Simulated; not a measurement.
# In3Se: further runs on a relaxed guess, part 2 of 3

Aim: for this structure of In3Se, see whether it has a gap, which orbitals make up the states near it and how charge is shared, tighten the relaxation, compute its phonons and see how the gap depends on the functional.

DFT PBE, scalar-relativistic, plane waves, PAW. Earlier steps stand in the parts before.

## Step 4: Changing settings: ecutwfc 700 eV, mp_grid.grid [5, 5, 5], chi_scale 0.0

File input.yaml:

```yaml
crystal:
  lattice:
    - [4.7881843397, 0.0, 0.0]
    - [0.0, 4.7881843397, 0.0]
    - [0.0, 0.0, 4.7881843397]
  atoms:
    - { symbol: In, position: [0.0, 0.5, 0.5] }
    - { symbol: In, position: [0.5, 0.0, 0.5] }
    - { symbol: In, position: [0.5, 0.5, 0.0] }
    - { symbol: Se, position: [0.0, 0.0, 0.0] }
basis:
  ecutwfc: "700 eV"
kpoints:
  mp_grid: { grid: [5, 5, 5] }
hamiltonian:
  xc: pbe
scf:
  occupations: { method: fermi_dirac, width: 0.15 }
  initial_density: { chi_scale: 0.0 }
output:
  forces: true
  eigenvalues: true
  stress: true
```

Launch:

```sh
dft run input.yaml --threads 1 --pin off --max-ram 2560MiB --backend cpu --events-out ev --progress --plain --runs-dir out
```

What it wrote, shortened:

```text
Warning: RAYON_NUM_THREADS=1 ignored (pool sized by the plan → 1); use --threads N
band count auto-derived: 34 (N_el = 55.0; filled up to band 28; 33 by the electrons, moments and atoms)
[...]
Pseudopotentials: kind: paw
Pseudopotential: In, paw, valence charge 13, recommended cutoff 420 eV (normal), In.paw
Pseudopotential: Se, paw, valence charge 16, recommended cutoff 420 eV (normal), Se.paw
Functional definition: PBE
[...]
Crystal: 4 atoms, lattice volume = 109.777 Å³
[...]
--- Forces (eV/Å), atoms counted from 1 ---
  atom   1  In     0.00000000    -0.00000000     0.00000000
  atom   2  In     0.00000000    -0.00000000     0.00000000
  atom   3  In    -0.00000000    -0.00000000    -0.00000000
  atom   4  Se     0.00000000     0.00000000     0.00000000
[...]
--- Stress (GPa, compression-positive) ---
        0.359772       0.000000       0.000000
        0.000000       0.359772       0.000000
        0.000000       0.000000       0.359772
  P = ⅓ Tr σ = 0.3598 GPa (3.598 kbar)
--- Band table (eV; the first three rows and the last of 10) ---
[...]
```

It took 2.7 s on 1 thread of Intel Xeon 6975P-C (Granite Rapids), shared host; peak memory 0.47 GiB.

| run | ending | energy change | pressure (GPa) | gap (eV) | force (eV/Å) | cycles | time |
| --- | --- | --- | --- | --- | --- | --- | --- |
| step 3 | converged | 0 | 0.0 | 0.00 | 0.00 | 14 | 14 s |
| variant | converged | +10.3 meV/atom | 0.4 | 0.00 | 0.00 | 8 | 2.7 s |

Changing the cutoff, k-point mesh and start moves the energy by +10.3 meV/atom, and the pressure goes from 0.0 to 0.4 GPa. More than one kind of setting changed, and this run alone doesn't tell their shares apart. These settings are too coarse to quote as the system's properties.

## Step 5: Phonon dispersion

File input.yaml:

```yaml
crystal:
  lattice:
    - [4.7881843397, 0.0, 0.0]
    - [0.0, 4.7881843397, 0.0]
    - [0.0, 0.0, 4.7881843397]
  atoms:
    - { symbol: In, position: [0.0, 0.5, 0.5] }
    - { symbol: In, position: [0.5, 0.0, 0.5] }
    - { symbol: In, position: [0.5, 0.5, 0.0] }
    - { symbol: Se, position: [0.0, 0.0, 0.0] }
basis:
  ecutwfc: 420
kpoints:
  mp_grid: { grid: [10, 10, 10] }
hamiltonian:
  xc: pbe
scf:
  occupations: { method: fermi_dirac, width: 0.15 }
output:
  eigenvalues: true
phonons:
  method: dfpt
  eigenvectors: true
  qmesh: [2, 2, 2]
  temperatures: { t_max: 1000, t_step: 100 }
  qpath:
    path:
      - [[0.0, 0.0, 0.0], [0.0, 0.5, 0.0], [0.5, 0.5, 0.0], [0.0, 0.0, 0.0], [0.5, 0.5, 0.5], [0.0, 0.5, 0.0]]
      - [[0.5, 0.5, 0.5], [0.5, 0.5, 0.0]]
    npoints: 8
```

Launch:

```sh
dft run input.yaml --threads 1 --pin off --max-ram 2560MiB --backend cpu --events-out ev --progress --plain --runs-dir out
```

What it wrote:

```text
Warning: RAYON_NUM_THREADS=1 ignored (pool sized by the plan → 1); use --threads N
band count auto-derived: 34 (N_el = 55.0; filled up to band 28; 33 by the electrons, moments and atoms)
[... 9 set-up lines as earlier in the session ...]
Crystal: 4 atoms, lattice volume = 109.777 Å³
Basis set: ecut = 420 eV, 2109 PW (Γ), exchange–correlation on 72×72×72 points (8 copies of the dense FFT grid, shifted against one another)
Bands: 34, of which v1, the nominal top of the filled ones, is band 28 counted from 1 (27 counted from 0)
[... 1 set-up line as earlier in the session ...]
k-points: 56 of 1000
[... 8 set-up lines as earlier in the session ...]
SCF iter   1: F=—  HF=-22263.173435 eV  |F-HF|=—  |Δ(HF+E_count)|=         —  Δρ=1.74e-3  dr2=1.03e-2  ethr=1.77e-3  ⟨swp⟩=6.6  Hψ=7670  notcnv=0
preconditioner: auto → Kerker (q_TF=auto, 2.431 Å⁻¹)  [metal: Δε(μ)=0.009 eV  Ē_g=14.226 eV  σ=0.150 eV  W_gap=0.02  n_scr=26 (ndim 8)  ℏωp=23.8 eV  f_vac=0.000  D(μ)=1.47/eV (n_scr^D=6)]
SCF iter   2: F=—  HF=-22263.169115 eV  |F-HF|=—  |Δ(HF+E_count)|=   4.32e-3  Δρ=9.31e-4  dr2=3.73e-3  ethr=1.87e-5  ⟨swp⟩=2.1  Hψ=3558  notcnv=0
SCF iter   3: F=—  HF=-22263.168382 eV  |F-HF|=—  |Δ(HF+E_count)|=   7.33e-4  Δρ=5.15e-4  dr2=7.69e-4  ethr=6.78e-6  ⟨swp⟩=2.1  Hψ=2583  notcnv=0
SCF iter   4: F=—  HF=-22263.168187 eV  |F-HF|=—  |Δ(HF+E_count)|=   1.95e-4  Δρ=2.29e-4  dr2=1.32e-4  ethr=1.40e-6  ⟨swp⟩=2.0  Hψ=2166  notcnv=0
SCF iter   5: F=—  HF=-22263.168151 eV  |F-HF|=—  |Δ(HF+E_count)|=   3.67e-5  Δρ=6.30e-5  dr2=4.10e-6  ethr=2.39e-7  ⟨swp⟩=2.9  Hψ=3628  notcnv=0
SCF iter   6: F=—  HF=-22263.168151 eV  |F-HF|=—  |Δ(HF+E_count)|=   3.61e-7  Δρ=2.92e-5  dr2=6.32e-7  ethr=7.46e-9  ⟨swp⟩=2.0  Hψ=3453  notcnv=0
SCF iter   7: F=—  HF=-22263.168151 eV  |F-HF|=—  |Δ(HF+E_count)|=   1.37e-7  Δρ=6.87e-6  dr2=7.70e-8  ethr=1.15e-9  ⟨swp⟩=2.0  Hψ=3451  notcnv=0
SCF iter   8: F=—  HF=-22263.168151 eV  |F-HF|=—  |Δ(HF+E_count)|=   3.31e-8  Δρ=2.21e-6  dr2=7.92e-9  ethr=1.40e-10  ⟨swp⟩=2.0  Hψ=3442  notcnv=0
SCF iter   9: F=—  HF=-22263.168151 eV  |F-HF|=—  |Δ(HF+E_count)|=   4.70e-9  Δρ=4.27e-7  dr2=2.55e-10  ethr=1.44e-11  ⟨swp⟩=2.4  Hψ=2819  notcnv=0
SCF iter  10: F=—  HF=-22263.168151 eV  |F-HF|=—  |Δ(HF+E_count)|=  8.73e-11  Δρ=1.00e-7  dr2=1.03e-11  ethr=1.00e-12  ⟨swp⟩=1.9  Hψ=2513  notcnv=0
SCF iter  11: F=-22263.168151 eV  HF=-22263.168151 eV  |F-HF|=7.28e-12  |Δ(HF+E_count)|=    0.00e0  Δρ=1.71e-8  dr2=2.00e-13  ethr=1.00e-12  ⟨swp⟩=5.0  Hψ=6909  notcnv=0
SCF 1 converged in 11 iterations: F = -22263.168151 eV  dr2 = 2.00e-13
phonons: the bands overlap, so this run is a metal and interpolates without the dipole-dipole term. If the crystal is really an insulator or semiconductor, its LO-TO splitting is missing
NSCF: frozen V_eff on 56 k-points
NSCF: frozen V_eff on 216 k-points
DFPT response loops at q = (0, 0, 0) (fractional): preconditioner auto → Kerker (q_TF=auto, 2.431 Å⁻¹) (partly filled bands, converged f_vac=0.000); β = 1.00, the filter's whole step (`scf.mixing.beta` (0.50) is not read by the response loops under this deck's `scf.mixing.preconditioner`; to damp them name `kerker` or `kerker_dos`, under which they read `scf.mixing.beta`, and type it under 1.00, their step now; both keys bind the ground state too); Broyden in place of MSR1
NSCF: frozen V_eff on 432 k-points
DFPT response loops at q = (0, 0, -0.5) (fractional): mixed as the last ones told, above
phonons.qmesh, q = [0.0000, 0.0000, -0.5000]: its response loops start from zero, take more passes and end by a threshold: the memory limit or budget leaves too little room for the subspace of the ground state's own states beside the solves, or none could be made (phonons.method)
NSCF: frozen V_eff on 432 k-points
DFPT response loops at q = (0, -0.5, -0.5) (fractional): mixed as the last ones told, above
phonons.qmesh, q = [0.0000, -0.5000, -0.5000]: its response loops start from zero, take more passes and end by a threshold: the memory limit or budget leaves too little room for the subspace of the ground state's own states beside the solves, or none could be made (phonons.method)
NSCF: frozen V_eff on 432 k-points
DFPT response loops at q = (-0.5, -0.5, -0.5) (fractional): mixed as the last ones told, above
phonons.qmesh, q = [-0.5000, -0.5000, -0.5000]: its response loops start from zero, take more passes and end by a threshold: the memory limit or budget leaves too little room for the subspace of the ground state's own states beside the solves, or none could be made (phonons.method)
SCF converged after 11 iterations
Free energy (F): -22263.168151 eV
Harris-Foulkes:  -22263.168151 eV  (|F-HF|=7.28e-12)
Internal energy: -22263.060847 eV  (E = F + TS)
E sigma→0 (E₀):  -22263.114499 eV
Entropy (-TS):   -0.107304 eV (-26.826 meV/atom)
Fermi energy:    9.037196 eV
--- Per-component energies (eV) ---
  E_band       = -484.373310
  E_kinetic    = 837.170546
  E_local      = -5745.903755  (includes V_loc(G=0)·N_el)
  E_nonlocal   = 502.703553
  E_hartree    = 2495.522668
  E_xc         = -751.755233
  E_vxc        = -396.994496  (∫ρ·V_xc dr)
  E_paw        = -14364.253951  (= ΣΔE_a)
  E_vpaw       = -672.393965  (= ΣTr[D̂ρ^β])
  E_aug_tail   = -0.000505  (compensation charges beyond the density's cutoff)
  E_ewald      = -5236.544170
  E_smearing   = -0.107304  (= −TS)
  E_closure    = 0.000000  (closes the sum)
  Σ components = -22263.168151   (vs F -22263.168151, Δ=0.00e0)
--- Band table (eV; the first three rows and the last of 56) ---
  k-point 0: bands = ["-38.5307", "-38.5307", "-38.5307", "-38.5306", "-38.5306", "-5.7375", "-5.7321", "-5.7321", "-5.7321", "-5.6107", "-5.6107", "-5.4767", "-5.4767", "-5.4767", "-5.4008", "-5.4008", "-5.3536", "-5.3014", "-5.3014", "-5.3014", "-3.7349", "1.9000", "5.7738", "5.7738", "5.7738", "6.8609", "6.8609", "10.1994", "10.1994", "10.1994", "13.2848", "13.2848", "13.2848", "14.3627"]
  k-point 1: bands = ["-38.5307", "-38.5307", "-38.5307", "-38.5306", "-38.5306", "-5.7305", "-5.7288", "-5.7230", "-5.7230", "-5.6096", "-5.6048", "-5.4783", "-5.4775", "-5.4775", "-5.4066", "-5.4007", "-5.3585", "-5.3126", "-5.3126", "-5.3014", "-3.7187", "1.8734", "5.3500", "5.8314", "5.8314", "6.9016", "7.3593", "10.1214", "10.1337", "10.1337", "12.8147", "13.0528", "13.0528", "14.6368"]
  k-point 2: bands = ["-38.5307", "-38.5307", "-38.5307", "-38.5306", "-38.5306", "-5.7262", "-5.7043", "-5.6965", "-5.6965", "-5.6065", "-5.5878", "-5.4827", "-5.4798", "-5.4798", "-5.4236", "-5.4003", "-5.3727", "-5.3445", "-5.3445", "-5.3014", "-3.6748", "1.7937", "4.7855", "5.9957", "5.9957", "7.0174", "7.9939", "9.9066", "9.9066", "10.1685", "11.9777", "12.7341", "12.7341", "15.2703"]
  k-point 55: bands = ["-38.5307", "-38.5307", "-38.5307", "-38.5306", "-38.5306", "-5.7355", "-5.6409", "-5.6409", "-5.6409", "-5.6144", "-5.6144", "-5.6144", "-5.4408", "-5.4408", "-5.4400", "-5.4400", "-5.4400", "-5.3391", "-5.3391", "-5.3391", "-3.1404", "4.7244", "4.7244", "4.7244", "4.8699", "4.8699", "4.8699", "5.8448", "12.0942", "12.0942", "12.0942", "17.0533", "17.1039", "17.1039"]
--- Phonons (Γ-DFPT): 3 representative perturbations + reference (Σ response iterations 11) ---
  ASR residual: 1.234e-4 → 0.000e0 eV/Å²; symmetrization residual: 8.848e-6 eV/Å²
  ASR residual per site (eV/Å²): 1.55e-5 1.55e-5 1.55e-5 1.23e-4
  Γ frequencies (cm⁻¹): -25.88 -25.88 -25.88 0.00 0.00 0.00 34.04 34.04 34.04 93.84 93.84 93.84
--- Phonons (arbitrary-q DFPT): 4 irreducible q on the 2×2×2 mesh ---
  q = [0.0000, 0.0000, 0.0000] (star 1, of the zone-centre solve; hermiticity 8.31e-6, symmetrization 2.67e-11): -25.88 -25.88 -25.88 -0.00 -0.00 0.00 34.04 34.04 34.04 93.84 93.84 93.84
  q = [0.0000, 0.0000, -0.5000] (star 3, 7 solved perturbations in 1332 linear systems a pass and spin channel, the states on 216 of 1000 k-point pairs; hermiticity 1.16e-4, symmetrization 1.52e-11): 18.89 18.89 36.51 37.60 37.60 50.08 50.08 67.51 71.90 74.93 82.11 82.11
  q = [0.0000, -0.5000, -0.5000] (star 3, 7 solved perturbations in 1332 linear systems a pass and spin channel, the states on 216 of 1000 k-point pairs; hermiticity 1.32e-4, symmetrization 2.68e-12): -37.39 28.11 28.11 37.01 43.58 43.58 49.46 49.46 62.21 67.44 84.45 94.84
  q = [-0.5000, -0.5000, -0.5000] (star 1, 3 solved perturbations in 468 linear systems a pass and spin channel, the states on 216 of 1000 k-point pairs; hermiticity 6.53e-5, symmetrization 6.42e-11): -38.75 -38.75 -38.75 -28.93 -28.93 -28.93 35.41 35.41 74.11 74.11 74.11 116.91
  sum rule: each row above includes the acoustic sum rule's correction from the zone centre's row sums; it moved no ω² by more than (0.65 cm⁻¹)²
  mesh force constants: q→R imaginary residual 3.40e-18; ASR residual 1.234e-4 → 0.000e0 eV/Å²; symmetrization residual 3.553e-15 eV/Å²
  interpolated dispersion: 50 rows × 12 modes
  density of states and harmonic sums: on the 14×14×14 q-mesh, interpolated from the force constants of a 2×2×2 supercell (no non-analytic term)
  largest difference from the sums on the solved wave vectors: F 1.53e-1 eV, S 1.84e-4 and C_V 3.19e-5 eV/K
  zero-point energy: 0.034223 eV/cell   skipped modes (ω ≤ 0): 206, of them read as no rigid motion or as one in doubt: 203 (1.515e0 modes/cell left out, lowest -38.75 cm⁻¹)   left out of the sums: 1.26e-1 of the cell's modes: C_V's classical limit lies that fraction below 3 k_B per atom; for a crystal, a wire or a layer, F and S can be off by more, and a phonons.interpolated_qmesh denser along its periods is the remedy for the sampling
```

It took 22 min on 1 thread of Intel Xeon 6975P-C (Granite Rapids), shared host; peak memory 1.9 GiB.

Frequencies at the path's corners, from the force constants of the 2×2×2 mesh (cm⁻¹):

```
point                                 frequencies
    X         19 19 36 38 38 50 50 68 72 75 82 82
    M        37i 28 28 37 44 44 50 50 62 67 84 95
    R  39i 39i 39i 29i 29i 29i 35 35 74 74 74 117
```

Phonon density of states in bins of 5 cm⁻¹:

(bin centre (cm⁻¹), share of modes (%)): (-37.5, 1.5), (-32.5, 2.1), (-27.5, 1.8), (-22.5, 1.8), (-17.5, 1.6), (-12.5, 1.3), (-7.5, 1.4), (-2.5, 1.2), (2.5, 1.2), (7.5, 1.4), (12.5, 2.0), (17.5, 3.2), (22.5, 4.1), (27.5, 3.5), (32.5, 3.4), (37.5, 9.9), (42.5, 9.8), (47.5, 6.9), (52.5, 5.9), (57.5, 4.4), (62.5, 4.4), (67.5, 4.8), (72.5, 3.9), (77.5, 5.9), (82.5, 3.0), (87.5, 1.9), (92.5, 3.8), (97.5, 2.1), (102.5, 1.0), (107.5, 0.6), (112.5, 0.3), (117.5, 0.0)

With imaginary modes the harmonic sums leave part of the spectrum out, so they are not quoted.

(Part 2 of 3 ends here.)
